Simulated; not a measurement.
# B2H4O5: single point in a Gaussian basis in Python

Wanted for B2H4O5: a single point in a Gaussian basis.

All numbers are computed with an electronic-structure code through its Python package. Level of theory: PBE/cc-pVDZ.

## (1) The structure

Bond lengths: O1–B2 1.403 Å, B2–O3 1.456 Å, B2–O4 1.520 Å, O4–B5 1.392 Å, B5–O6 1.484 Å, B5–O7 1.477 Å, O1–H8 1.003 Å, O3–H9 1.057 Å, O6–H10 1.008 Å, O7–H11 0.957 Å. Angles: O1–B2–O3 118.9°, O1–B2–O4 120.6°, O3–B2–O4 120.5°, B2–O1–H8 108.9°, B2–O3–H9 103.1°, B2–O4–B5 107.7°, O4–B5–O6 120.1°, O4–B5–O7 121.1°, O6–B5–O7 118.8°, B5–O6–H10 104.4°, B5–O7–H11 103.6°.

The script holds or builds the structure itself.

## (2) The code

energy_b2h4o5.py

```python
"""Single point of B2H4O5."""

from dataclasses import dataclass

import dft


@dataclass
class RunConfig:
    basis_set: str = "cc-pVDZ"
    xc: str = "pbe"


settings = RunConfig()

geometry_ang = [
    ("O", [-2.0461, 0.7939, 0.2965]),
    ("B", [-1.2946, -0.3279, -0.085]),
    ("O", [-1.5355, -1.5982, 0.5851]),
    ("O", [-0.2725, -0.2294, -1.2052]),
    ("B", [0.9446, 0.1336, -0.6359]),
    ("O", [1.3183, 1.5664, -0.5307]),
    ("O", [1.913, -0.8891, -0.1895]),
    ("H", [-1.5278, 1.3148, 0.979]),
    ("H", [-0.8589, -1.5721, 1.3971]),
    ("H", [1.0121, 1.8388, 0.3904]),
    ("H", [2.4126, -1.0878, -0.9812]),
]
b2h4o5 = dft.Crystal.molecule()
for symbol, xyz in geometry_ang:
    b2h4o5 = b2h4o5.atom(symbol, xyz)

job = b2h4o5.calculation()
job = job.basis(gaussian=settings.basis_set).functional(settings.xc)
outcome = job.run(threads=1, pin="off")
summary = outcome.report

print(f"E = {summary['free_energy_ev']:.6f} eV = {summary['free_energy_ev'] / 27.211386246:.7f} Ha")
print("converged:", summary["converged"], " doubts:", summary["published_state_doubts"] or "none")
```

## (3) Running it

On the command line:

```sh
$ python energy_b2h4o5.py
```

The log of the run:

```text
E = -11645.843586 eV = -427.9768579 Ha
converged: True  doubts: none
```

It took 3.9 s on 1 thread of Arm Neoverse V1, shared host; peak memory 0.2 GiB.

## (4) The run's own record

The report of the run holds:

```
             item         value
SCF cycles in all            20
         orbitals           118
total energy (eV)  -11645.84359
```

## (5) The command-line twin

Run from a file, the same calculation prints its log.

input.yaml

```yaml
crystal:
  periodic: [false, false, false]
  atoms:
    - { symbol: O, position_ang: [-2.0461, 0.7939, 0.2965] }
    - { symbol: B, position_ang: [-1.2946, -0.3279, -0.085] }
    - { symbol: O, position_ang: [-1.5355, -1.5982, 0.5851] }
    - { symbol: O, position_ang: [-0.2725, -0.2294, -1.2052] }
    - { symbol: B, position_ang: [0.9446, 0.1336, -0.6359] }
    - { symbol: O, position_ang: [1.3183, 1.5664, -0.5307] }
    - { symbol: O, position_ang: [1.913, -0.8891, -0.1895] }
    - { symbol: H, position_ang: [-1.5278, 1.3148, 0.979] }
    - { symbol: H, position_ang: [-0.8589, -1.5721, 1.3971] }
    - { symbol: H, position_ang: [1.0121, 1.8388, 0.3904] }
    - { symbol: H, position_ang: [2.4126, -1.0878, -0.9812] }
basis:
  gaussian: { orbitals: cc-pVDZ }
hamiltonian:
  xc: pbe
```

On the command line:

```sh
$ dft run input.yaml --threads 1 --pin off --max-ram 4096MiB --backend cpu --events-out ev --progress --plain --runs-dir out
```

The log of the run:

```text
Warning: RAYON_NUM_THREADS=1 ignored (pool sized by the plan → 1); use --threads N
Engine: dft, aarch64-unknown-linux-gnu
Functional definition: PBE
  parameter kappa = 0.804
  parameter beta = 0.06672455060314922
  exchange = pbe_x(kappa = kappa, mu = beta*pi^2/3)
  correlation = pbe_c(beta = beta)
1215 factors; their error is unknown
mean field evaluation 1: about -11628.8254 eV, gradient 1.0e2 eV
mean field evaluation 2: about -11568.2341 eV, gradient 2.0e2 eV
mean field evaluation 4: about -11645.5544 eV, gradient 1.4e1 eV
mean field evaluation 8: about -11645.9261 eV, gradient 1.1e-1 eV
mean field evaluation 16: about -11645.8435 eV, gradient 2.8e-4 eV
mean field -11645.84354903 eV, -427.9768565907 hartree, gradient 8.3e-5 eV, S^2 0.000000; 0 other end points of the search recorded, 0 dependent functions left out
reference -11645.84358603 eV, -427.9768579501 hartree; 27, 27 occupied and 91, 91 virtual orbitals, 1215 factors
Total energy: -11645.84358603 eV, -427.9768579501 hartree
```

Wall time 3.5 s (1 thread of Arm Neoverse V1, shared host); peak memory 0.14 GiB.

Script and command line differ by 0.000 meV in the energy.

## (6) What came out

```
    quantity           value
total energy  -11645.8436 eV
```

**Reading.** The run converged in 20 cycles with 118 orbitals. The geometry is a force-field or estimated start, not a minimum of this method, and the basis set is short of its limit.
